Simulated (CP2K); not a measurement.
**BLYP-D3(BJ)/DZVP-MOLOPT-SR-GTH (core potential) run of GeSiH3ClO (SMILES Cl[SiH]1[O][GeH2]1)**

What is the vertical ionisation energy of GeSiH3ClO at BLYP-D3(BJ)/DZVP-MOLOPT-SR-GTH (core potential)? 

The results are computed with CP2K 2026.2.

3 further runs of the same task are left out: 3 set aside as unsound or not needed.

**1. The molecule**

GeSiH3ClO: 7 atoms, total charge 0, spin state singlet. As SMILES, `Cl[SiH]1[O][GeH2]1`. Geometry: relaxed at PBE0-D4/def2-TZVP.

Bond lengths: Cl1–Si2 2.039 Å, Si2–O3 1.633 Å, Si2–Ge4 2.255 Å, O3–Ge4 1.905 Å, Si2–H5 1.478 Å, Ge4–H6 1.535 Å, Ge4–H7 1.534 Å. Some angles: Cl1–Si2–O3 117.0°, Cl1–Si2–Ge4 122.5°, O3–Si2–Ge4 56.0°, Si2–O3–Ge4 78.8°, Si2–Ge4–O3 45.3°, Cl1–Si2–H5 107.1°, O3–Si2–H5 118.0°, Ge4–Si2–H5 126.8°, Si2–Ge4–H6 124.6°, Si2–Ge4–H7 122.6°.

**2. The energy at BLYP-D3(BJ)/DZVP-MOLOPT-SR-GTH (core potential)**

Input file job.inp:

```
&GLOBAL
    PROJECT_NAME job
    RUN_TYPE ENERGY
    PRINT_LEVEL MEDIUM
&END

&FORCE_EVAL
    METHOD QS
    &DFT
        BASIS_SET_FILE_NAME BASIS_MOLOPT
        POTENTIAL_FILE_NAME GTH_POTENTIALS
        CHARGE 0
        MULTIPLICITY 1
        &QS
            METHOD GPW
            EPS_DEFAULT 1.0E-10
        &END
        ! plane-wave cutoff in Ry
        &MGRID
            CUTOFF 400
            REL_CUTOFF 50
            NGRIDS 4
        &END
        &POISSON
            PERIODIC NONE
            POISSON_SOLVER MULTIPOLE
        &END
        &SCF
            SCF_GUESS ATOMIC
            EPS_SCF 1.0E-06
            MAX_SCF 40
            &OT ON
                MINIMIZER DIIS
                PRECONDITIONER FULL_SINGLE_INVERSE
            &END
            &OUTER_SCF
                EPS_SCF 1.0E-06
                MAX_SCF 10
            &END
        &END
        ! functional
        &XC
            &XC_FUNCTIONAL BLYP
            &END
            &VDW_POTENTIAL
                POTENTIAL_TYPE PAIR_POTENTIAL
                &PAIR_POTENTIAL
                    TYPE DFTD3(BJ)
                    PARAMETER_FILE_NAME dftd3.dat
                    REFERENCE_FUNCTIONAL BLYP
                    R_CUTOFF 15
                &END
            &END
        &END
        &PRINT
            &MOMENTS
                PERIODIC F
                REFERENCE COM
                MAX_MOMENT 1
            &END
            &MO_CUBES
                NLUMO 3
                NHOMO -1
                WRITE_CUBE F
            &END
            &HIRSHFELD OFF
            &END
        &END
    &END
    ! structure
    &SUBSYS
        ! vacuum box
        &CELL
            ABC [angstrom] 9.9 11.8 9
            PERIODIC NONE
        &END
        &COORD
            Cl     5.976950     3.518550     5.312650
            Si     4.760950     4.969150     4.555150
            O      5.430050     6.020550     3.499550
            Ge     5.075050     7.160250     4.983850
            H      3.492250     4.315450     4.172550
            H      4.130050     8.281450     4.528750
            H      6.407750     7.717950     5.500450
        &END
        &KIND Cl
            BASIS_SET DZVP-MOLOPT-SR-GTH-q7
            POTENTIAL GTH-BLYP-q7
        &END
        &KIND Si
            BASIS_SET DZVP-MOLOPT-SR-GTH-q4
            POTENTIAL GTH-BLYP-q4
        &END
        &KIND O
            BASIS_SET DZVP-MOLOPT-SR-GTH-q6
            POTENTIAL GTH-BLYP-q6
        &END
        &KIND Ge
            BASIS_SET DZVP-MOLOPT-SR-GTH-q4
            POTENTIAL GTH-BLYP-q4
        &END
        &KIND H
            BASIS_SET DZVP-MOLOPT-SR-GTH-q1
            POTENTIAL GTH-BLYP-q1
        &END
    &END
&END
```

On the command line:

```sh
OMP_NUM_THREADS=1 cp2k.psmp -i job.inp -o job.out
```

Standard output:

```text
CP2K| version string:                                       CP2K version 2026.2
[...]
 GLOBAL| Method name                                                        CP2K
[...]
 GLOBAL| Run type                                                         ENERGY
[...]
 DFT| Spin restricted Kohn-Sham (RKS) calculation                            RKS
 DFT| Multiplicity                                                             1
[...]
 DFT| Charge                                                                   0
[...]
 FUNCTIONAL| BECKE88:
 FUNCTIONAL| LYP:
[...]
 QS| Method:                                                                 GPW
[...]
 QS| Density cutoff [a.u.]:                                                200.0
[...]
 QS| Relative density cutoff [a.u.]:                                        25.0
[...]
                             - Atoms:                                          7
[...]
                             - Spherical basis functions:                     67
[...]
 Number of electrons:                                                         24
[...]
     1 OT DIIS     0.80E-01    0.9     0.17052824       -38.9898472375 -3.90E+01
[...]
    27 OT DIIS     0.80E-01    0.9     0.00000076       -40.5429636405 -8.96E-11
  *** SCF run converged in    27 steps ***
[...]
  Overlap energy of the core charge distribution:               0.00000133689139
  Self energy of the core charge distribution:                -98.28121459937121
  Core Hamiltonian energy:                                     25.44975023158790
  Hartree energy:                                              42.08397674511015
  Exchange-correlation energy:                                 -9.78102438486680
  Dispersion energy:                                           -0.01445296989041
  Total energy:                                               -40.54296364053899
[...]
                     Mulliken Population Analysis
 #  Atom  Element  Kind  Atomic population                           Net charge
       1     Cl       1          7.143711                             -0.143711
       2     Si       2          3.735881                              0.264119
       3     O        3          6.556937                             -0.556937
       4     Ge       4          3.709709                              0.290291
       5     H        5          0.961238                              0.038762
       6     H        5          0.947433                              0.052567
       7     H        5          0.945091                              0.054909
 # Total charge                             24.000000                  0.000000
[...]
  Dipole moment [Debye]
    X= -0.1166537E+01 Y=  0.1184871E+01 Z=  0.1418112E+01  Total=      2.1853532
[...]
 HOMO - LUMO gap [eV] :    4.041451
 ENERGY| Total FORCE_EVAL ( QS ) energy [hartree]            -40.542963640538993
[...]
```

Wall time 26 s (1 thread of Arm Neoverse V2, shared host); peak memory 0.86 GiB.

**3. The doublet cation**

Input file job.inp:

```
&GLOBAL
 PROJECT_NAME job
 RUN_TYPE ENERGY
 PRINT_LEVEL MEDIUM
&END
&FORCE_EVAL
 METHOD Quickstep
 &DFT
  BASIS_SET_FILE_NAME BASIS_MOLOPT
  POTENTIAL_FILE_NAME GTH_POTENTIALS
  CHARGE 1
  MULTIPLICITY 2
  SPIN_POLARIZED T
  &QS
   METHOD GPW
   EPS_DEFAULT 1.0E-10
  &END
  &MGRID
   CUTOFF 400
   REL_CUTOFF 50
   NGRIDS 4
  &END
  &POISSON
   PERIODIC NONE
   POISSON_SOLVER MULTIPOLE
  &END
  &SCF
   SCF_GUESS ATOMIC
   EPS_SCF 1.0E-05
   MAX_SCF 40
   &OT
    MINIMIZER DIIS
    PRECONDITIONER FULL_ALL
   &END
   &OUTER_SCF
    EPS_SCF 1.0E-05
    MAX_SCF 2
   &END
  &END
  &XC
   &XC_FUNCTIONAL BLYP
   &END
   &VDW_POTENTIAL
    POTENTIAL_TYPE PAIR_POTENTIAL
    &PAIR_POTENTIAL
     TYPE DFTD3(BJ)
     PARAMETER_FILE_NAME dftd3.dat
     REFERENCE_FUNCTIONAL BLYP
     R_CUTOFF 15
    &END
   &END
  &END
  &PRINT
   &MOMENTS
    PERIODIC F
    REFERENCE COM
    MAX_MOMENT 1
   &END
   &MO_CUBES
    NLUMO 2
    NHOMO -1
    WRITE_CUBE F
   &END
   &HIRSHFELD OFF
   &END
  &END
 &END
 &SUBSYS
  &CELL
   ABC 9.9 11.8 9
   PERIODIC NONE
  &END
  &COORD
   SCALED T
   Cl   0.60373232   0.29818220   0.59029444
   Si   0.48090404   0.42111441   0.50612778
   O    0.54848990   0.51021610   0.38883889
   Ge   0.51263131   0.60680085   0.55376111
   H    0.35275253   0.36571610   0.46361667
   H    0.41717677   0.70181780   0.50319444
   H    0.64724747   0.65406356   0.61116111
  &END
  &KIND Cl
   BASIS_SET DZVP-MOLOPT-SR-GTH-q7
   POTENTIAL GTH-BLYP-q7
  &END
  &KIND Si
   BASIS_SET DZVP-MOLOPT-SR-GTH-q4
   POTENTIAL GTH-BLYP-q4
  &END
  &KIND O
   BASIS_SET DZVP-MOLOPT-SR-GTH-q6
   POTENTIAL GTH-BLYP-q6
  &END
  &KIND Ge
   BASIS_SET DZVP-MOLOPT-SR-GTH-q4
   POTENTIAL GTH-BLYP-q4
  &END
  &KIND H
   BASIS_SET DZVP-MOLOPT-SR-GTH-q1
   POTENTIAL GTH-BLYP-q1
  &END
 &END
&END
```

On the command line:

```sh
OMP_NUM_THREADS=1 cp2k.psmp -i job.inp > job.out 2>&1
```

Standard output, shortened:

```text
CP2K| version string:                                       CP2K version 2026.2
[...]
 GLOBAL| Method name                                                        CP2K
[...]
 GLOBAL| Run type                                                         ENERGY
[...]
 DFT| Spin unrestricted (spin-polarized) Kohn-Sham calculation               UKS
 DFT| Multiplicity                                                             2
[...]
 DFT| Charge                                                                   1
[...]
 FUNCTIONAL| BECKE88:
 FUNCTIONAL| LYP:
[...]
 QS| Method:                                                                 GPW
[...]
 QS| Density cutoff [a.u.]:                                                200.0
[...]
 QS| Relative density cutoff [a.u.]:                                        25.0
[...]
                             - Atoms:                                          7
[...]
                             - Spherical basis functions:                     67
[...]
 Number of electrons:                                                         12
[...]
     1 OT DIIS     0.15E+00    1.7     0.09586599       -38.5370690041 -3.85E+01
[...]
    31 OT DIIS     0.15E+00    1.8     0.00000773       -40.2217528830 -4.83E-08
  *** SCF run converged in    31 steps ***
[...]
  Overlap energy of the core charge distribution:               0.00000133689185
  Self energy of the core charge distribution:                -98.28121459937121
  Core Hamiltonian energy:                                     25.08833921866251
  Hartree energy:                                              42.44945894525956
  Exchange-correlation energy:                                 -9.46388481456780
  Dispersion energy:                                           -0.01445296987096
  Total energy:                                               -40.22175288299604
[...]
                     Mulliken Population Analysis
 #  Atom  Element  Kind  Atomic population (alpha,beta) Net charge  Spin moment
       1     Cl       1         3.528150     3.412501     0.059349     0.115649
       2     Si       2         1.873108     1.723647     0.403245     0.149461
       3     O        3         3.344404     3.047484    -0.391888     0.296920
[...]
  Dipole moment [Debye]
    X= -0.1913427E+01 Y=  0.1455326E+01 Z=  0.1349684E+01  Total=      2.7569592
[...]
 HOMO - LUMO gap [eV] :    1.328881
 ENERGY| Total FORCE_EVAL ( QS ) energy [hartree]            -40.221752882996043
[...]
```

Wall time 59 s (1 thread of Arm Neoverse V2, shared host); peak memory 1.1 GiB.

**4. Results**

At BLYP-D3(BJ)/DZVP-MOLOPT-SR-GTH (core potential):

```
                                          quantity          value
                   singlet GeSiH3ClO: total energy   -40.54296 Eh
                  singlet GeSiH3ClO: dipole moment         2.19 D
                    singlet GeSiH3ClO: HOMO energy       -5.71 eV
                    singlet GeSiH3ClO: LUMO energy       -1.66 eV
                  singlet GeSiH3ClO: HOMO–LUMO gap        4.04 eV
              singlet GeSiH3ClO: dispersion energy  -37.95 kJ/mol
                      doublet cation: total energy   -40.22175 Eh
doublet cation: HOMO energy (highest over α and β)      -12.67 eV
 doublet cation: LUMO energy (lowest over α and β)      -11.71 eV
                 doublet cation: dispersion energy  -37.95 kJ/mol
                              doublet cation: ⟨S²⟩          0.753
vertical ionisation energy (to the doublet cation)       8.741 eV
```

In words: Removing an electron at fixed nuclei costs 8.74 eV (843 kJ/mol). −ε(HOMO) before ionisation, 5.71 eV, is 3.04 eV below this ionisation energy.
